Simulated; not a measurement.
# In2Si2O7 with a defect (In vacancy): a single-point run

Aim: the field gradients at the nuclei of In2Si2O7 with a defect (In vacancy), from a sound single-point run.

Method: DFT, PBE, plane-wave PAW, default files, scalar-relativistic.

## Step 1: Starting point

Symmetry: R-3m, No. 166, trigonal system. Conventional cell: a = 4.659 Å, b = 4.659 Å, c = 11.413 Å, α = 90.00°, β = 90.00°, γ = 120.00°. In (site symmetry 2/m) has 8 O at 1.43 to 1.65 Å as nearest neighbours. Si (site symmetry -3m) has 6 O at 1.26 Å as nearest neighbours. Around Si (site symmetry 2/m) lie 6 O at 1.26 Å. O (site symmetry 3m) is surrounded by 3 In at 1.43 Å. O (site symmetry m) is surrounded by 2 Si at 1.26 Å and 2 In at 1.65 Å. O (site symmetry m) has 2 Si at 1.26 Å and 1 In at 1.65 Å as nearest neighbours.

The input asks for a charge of -3 e on the cell.

Coordinates:

```
CELL_PARAMETERS angstrom
0.00000 3.29455 3.29455
3.29455 0.00000 3.29455
3.29455 3.29455 0.00000
ATOMIC_POSITIONS crystal
In 0.12500 0.62500 0.62500
In 0.62500 0.62500 0.12500
In 0.62500 0.12500 0.62500
Si 0.12500 0.12500 0.12500
Si 0.62500 0.12500 0.12500
Si 0.12500 0.12500 0.62500
Si 0.12500 0.62500 0.12500
O 0.75000 0.75000 0.75000
O 0.50000 0.50000 0.50000
O 0.44780 0.05220 0.05220
O 0.80220 0.19780 0.80220
O 0.05220 0.44780 0.44780
O 0.19780 0.80220 0.19780
O 0.05220 0.44780 0.05220
O 0.80220 0.80220 0.19780
O 0.44780 0.05220 0.44780
O 0.19780 0.19780 0.80220
O 0.80220 0.19780 0.19780
O 0.05220 0.05220 0.44780
O 0.19780 0.80220 0.80220
O 0.44780 0.44780 0.05220
```

## Step 2: The calculation

The input, input.yaml:

```yaml
crystal:
  lattice:
    - [0.0, 3.29455, 3.29455]
    - [3.29455, 0.0, 3.29455]
    - [3.29455, 3.29455, 0.0]
  atoms:
    - { symbol: In, position: [0.125, 0.625, 0.625] }
    - { symbol: In, position: [0.625, 0.625, 0.125] }
    - { symbol: In, position: [0.625, 0.125, 0.625] }
    - { symbol: Si, position: [0.125, 0.125, 0.125] }
    - { symbol: Si, position: [0.625, 0.125, 0.125] }
    - { symbol: Si, position: [0.125, 0.125, 0.625] }
    - { symbol: Si, position: [0.125, 0.625, 0.125] }
    - { symbol: O, position: [0.75, 0.75, 0.75] }
    - { symbol: O, position: [0.5, 0.5, 0.5] }
    - { symbol: O, position: [0.4478, 0.0522, 0.0522] }
    - { symbol: O, position: [0.8022, 0.1978, 0.8022] }
    - { symbol: O, position: [0.0522, 0.4478, 0.4478] }
    - { symbol: O, position: [0.1978, 0.8022, 0.1978] }
    - { symbol: O, position: [0.0522, 0.4478, 0.0522] }
    - { symbol: O, position: [0.8022, 0.8022, 0.1978] }
    - { symbol: O, position: [0.4478, 0.0522, 0.4478] }
    - { symbol: O, position: [0.1978, 0.1978, 0.8022] }
    - { symbol: O, position: [0.8022, 0.1978, 0.1978] }
    - { symbol: O, position: [0.0522, 0.0522, 0.4478] }
    - { symbol: O, position: [0.1978, 0.8022, 0.8022] }
    - { symbol: O, position: [0.4478, 0.4478, 0.0522] }
total_charge: -3
kpoints:
  mp_grid: { grid: [4, 4, 4] }
scf:
  occupations: { method: fermi_dirac, width: 0.01 }
  max_iter: 50
hamiltonian:
  xc: pbe
  pseudopotentials: { kind: paw }
output:
  forces: true
  stress: true
  populations: true
  efg:
    quadrupole_moments_barn: { In: 0.772, O: -0.02558 }
    contact_densities: true
```

The run is started by

```console
$ dft run input.yaml --threads 1 --pin off --max-ram 2560MiB --backend cpu --events-out ev --progress --plain --runs-dir out
```

Log (excerpt; [...] marks lines left out):

```text
Warning: RAYON_NUM_THREADS=1 ignored (pool sized by the plan → 1); use --threads N
In: output.efg is read without spin–orbit coupling, which moves field gradients at and beside such atoms by some per cent and up to a factor of two; PAW files take it under magnetization.noncollinear and magnetization.spin_orbit
[...]
Pseudopotentials: kind: paw
Pseudopotential: In, paw, valence charge 13, recommended cutoff 420 eV (normal), In.paw
Pseudopotential: Si, paw, valence charge 4, recommended cutoff 420 eV (normal), Si.paw
Pseudopotential: O, paw, valence charge 6, recommended cutoff 420 eV (normal), O.paw
Functional definition: PBE
[...]
Crystal: 21 atoms, lattice volume = 71.518 Å³
Basis set: ecut = 420 eV, 1411 PW (Γ), exchange–correlation on 64×64×64 points (8 copies of the dense FFT grid, shifted against one another)
Bands: 92, of which v1, the nominal top of the filled ones, is band 71 counted from 1 (70 counted from 0)
Symmetry: 12 space group operations
Space group: R-3m (ITA 166), of the structure as read, at distance tolerance 4.2e-5 Å
k-points: 13 of 64
[...]
SCF iter   1: F=—  HF=-26798.961885 eV  |F-HF|=—  |Δ(HF+E_count)|=         —  Δρ=1.33e-1  dr2=1.03e1  ethr=1.77e-3  ⟨swp⟩=33.3  Hψ=14458  notcnv=0  defer=92
[...]
SCF iter   8: F=-26796.268937 eV  HF=-26796.268937 eV  |F-HF|=2.87e-9  |Δ(HF+E_count)|=   1.33e-8  Δρ=4.84e-6  dr2=1.00e-8  ethr=7.04e-11  ⟨swp⟩=105.4  Hψ=23879  notcnv=0
[...]
WARN: output.efg: the gradients lack the answer of the cores, whose response has no value at site 1 (In): the response of its frozen core to the field outside its sphere is undefined for the electron filling at this atom
[...]
            electrostatic potential = -658.324021 V   contact ρ = 2158.571062 e/Å³
[...]
            electrostatic potential = -659.609756 V   contact ρ = 2159.781647 e/Å³
[...]
            electrostatic potential = -660.967510 V   contact ρ = 2158.940939 e/Å³
[...]
            electrostatic potential = -660.967510 V   contact ρ = 2158.940939 e/Å³
[...]
            electrostatic potential = -659.609756 V   contact ρ = 2159.781647 e/Å³
[...]
            electrostatic potential = -659.609756 V   contact ρ = 2159.781647 e/Å³
[...]
            electrostatic potential = -660.967510 V   contact ρ = 2158.940939 e/Å³
[...]
            electrostatic potential = -660.967510 V   contact ρ = 2158.940939 e/Å³
[...]
            electrostatic potential = -659.609756 V   contact ρ = 2159.781647 e/Å³
[...]
            electrostatic potential = -659.609756 V   contact ρ = 2159.781647 e/Å³
[...]
            electrostatic potential = -659.609756 V   contact ρ = 2159.781647 e/Å³
[...]
            electrostatic potential = -660.967510 V   contact ρ = 2158.940939 e/Å³
[...]
            electrostatic potential = -660.967510 V   contact ρ = 2158.940939 e/Å³
--- Band table (eV; the first three rows and the last of 13) ---
[...]
--- Löwdin populations: 21 sites ---
  site symbol       q [e]
     0     In     11.3029
     1     In     11.3029
     2     In     11.3029
     3     Si      1.8707
     4     Si      1.9094
     5     Si      1.9094
     6     Si      1.9094
     7      O      6.9483
     8      O      6.9483
     9      O      7.0263
    10      O      7.0244
    11      O      7.0244
    12      O      7.0263
    13      O      7.0263
    14      O      7.0244
    15      O      7.0244
    16      O      7.0263
    17      O      7.0263
    18      O      7.0263
    19      O      7.0244
    20      O      7.0244
  spilling = 0.016139 (of n_electrons = 142.000000)
```

Wall time 18 s (1 thread of Intel Xeon Platinum 8488C (Sapphire Rapids), shared host); peak memory 0.61 GiB.

## Step 3: A second look at the input

The run converged and reported no error, with warnings (efg cores unanswered, gradients without spin orbit). It gives a pressure of 2100 GPa and a largest force of 47.3 eV/Å, which is large; a structure far from rest gives such values too, whatever the setting.

The structure was scaled down until the atoms press into each other. The shortest distance in the input is 1.26 Å, between atoms 4 (Si) and 10 (O).

Fix: restore the intended size.

## Step 4: A check with that setting changed

Other changes include scf.max_iter.

input.yaml: that of step 2 with these lines changed.

```diff
@@ -2,5 +2,5 @@
   lattice:
-    - [0.0, 3.29455, 3.29455]
-    - [3.29455, 0.0, 3.29455]
-    - [3.29455, 3.29455, 0.0]
+    - [0.0, 4.7065, 4.7065]
+    - [4.7065, 0.0, 4.7065]
+    - [4.7065, 4.7065, 0.0]
   atoms:
@@ -32,3 +32,2 @@
   occupations: { method: fermi_dirac, width: 0.01 }
-  max_iter: 50
 hamiltonian:
```

The run is started by

```console
$ dft run input.yaml --threads 1 --pin off --max-ram 2560MiB --backend cpu --events-out ev --progress --plain --runs-dir out
```

The main lines of its log:

```text
[...]
Basis set: ecut = 420 eV, 4015 PW (Γ), exchange–correlation on 90×90×90 points (8 copies of the dense FFT grid, shifted against one another)
[...]
k-points: 13 of 64
[...]
SCF iter   1: F=—  HF=-27260.679657 eV  |F-HF|=—  |Δ(HF+E_count)|=         —  Δρ=4.84e-2  dr2=5.22e0  ethr=1.77e-3  ⟨swp⟩=6.2  Hψ=5171  notcnv=0  defer=73
preconditioner: auto → Resta (q_TF=auto, 2.559 Å⁻¹)  ε∞=4.2  [insulator: Δε(μ)=3.004 eV  Ē_g=17.095 eV  σ=0.010 eV  W_gap=1.00  n_scr=58 (ndim 8)  ℏωp=30.6 eV  f_vac=0.031  D(μ)=0.00/eV (n_scr^D=0)  ε∞_Penn≈4.2]
SCF iter   2: F=—  HF=-27259.000307 eV  |F-HF|=—  |Δ(HF+E_count)|=    1.68e0  Δρ=1.76e-2  dr2=8.99e-1  ethr=1.77e-3  ⟨swp⟩=2.8  Hψ=2223  notcnv=0  defer=202
[...]
SCF iter   9: F=—  HF=-27258.610823 eV  |F-HF|=—  |Δ(HF+E_count)|=   1.53e-5  Δρ=1.50e-5  dr2=6.48e-7  ethr=8.87e-9  ⟨swp⟩=2.2  Hψ=1772  notcnv=0  defer=201
SCF iter  10: F=-27258.610825 eV  HF=-27258.610825 eV  |F-HF|=8.18e-8  |Δ(HF+E_count)|=   1.22e-6  Δρ=4.36e-6  dr2=4.18e-8  ethr=7.04e-11  ⟨swp⟩=15.3  Hψ=7484  notcnv=0
[...]
SCF converged after 10 iterations
Free energy (F): -27258.610825 eV
[...]
E sigma→0 (E₀):  -27258.610825 eV
Fermi energy:    10.647098 eV
[...]
  P = ⅓ Tr σ = -2.6501 GPa (-26.501 kbar)
[...]
```

Wall time 25 s (1 thread of Intel Xeon Platinum 8488C (Sapphire Rapids), shared host); peak memory 0.75 GiB.

Like atoms gathered into sites:

```
site              atoms  distance from the defect (Å)  V_zz (10²¹ V/m²)     η     C_Q (MHz)
  O8               8, 9                          2.04             -7.10  0.00    4.39 (¹⁷O)
 O11  11, 12, 15, 16, …                          2.36             -8.95  0.77    5.54 (¹⁷O)
  In            1, 2, 3                          3.33            -19.79  0.36  -369 (¹¹⁵In)
 Si5            5, 6, 7                          3.33              1.67  0.25             –
 O10  10, 13, 14, 17, …                          3.78              5.81  0.87   -3.59 (¹⁷O)
 Si4                  4                          4.71             0.017  0.00             –
```

Conventions: |V_zz| ≥ |V_yy| ≥ |V_xx|, η = (V_xx − V_yy)/V_zz, C_Q = eQV_zz/h. Nuclear quadrupole moments: year-2017 set (Pyykkö). A dash under C_Q marks elements without a common quadrupolar isotope.

```
       run     ending   energy change  pressure (GPa)  gap (eV)  force (eV/Å)  cycles  time
 first try  converged  +22.02 eV/atom          2099.6      2.90         47.35       8  18 s
second try  converged               0            -2.7      1.88          1.20      10  25 s
```

## Step 5: What came out

| quantity | value |
| --- | --- |
| first try | converged, 8 SCF cycles |
| fault in the input | structure squeezed |
| second try | converged, 10 SCF cycles |
| energy (zero set by the potentials) | -27258.6108 eV |
| pressure | -2.65 GPa |
| gap on the mesh | 1.88 eV |
| largest force | 1.197 eV/Å |
| largest V_zz in size | 19.79 × 10²¹ V/m² at In |

What this shows: Both runs converge, but the first lies +22.02 eV/atom from the second; on mending, the pressure goes from 2099.6 to -2.7 GPa, the gap on the mesh goes from 2.90 to 1.88 eV, the largest force goes from 47.35 to 1.20 eV/Å. Only the second answers the question as it was meant. The largest force in the second run is 1.197 eV/Å, so the atoms are not at their relaxed places.

The gaps are Kohn-Sham values of a semilocal functional, not quasiparticle or optical gaps. Such gaps usually fall short of the measured ones.
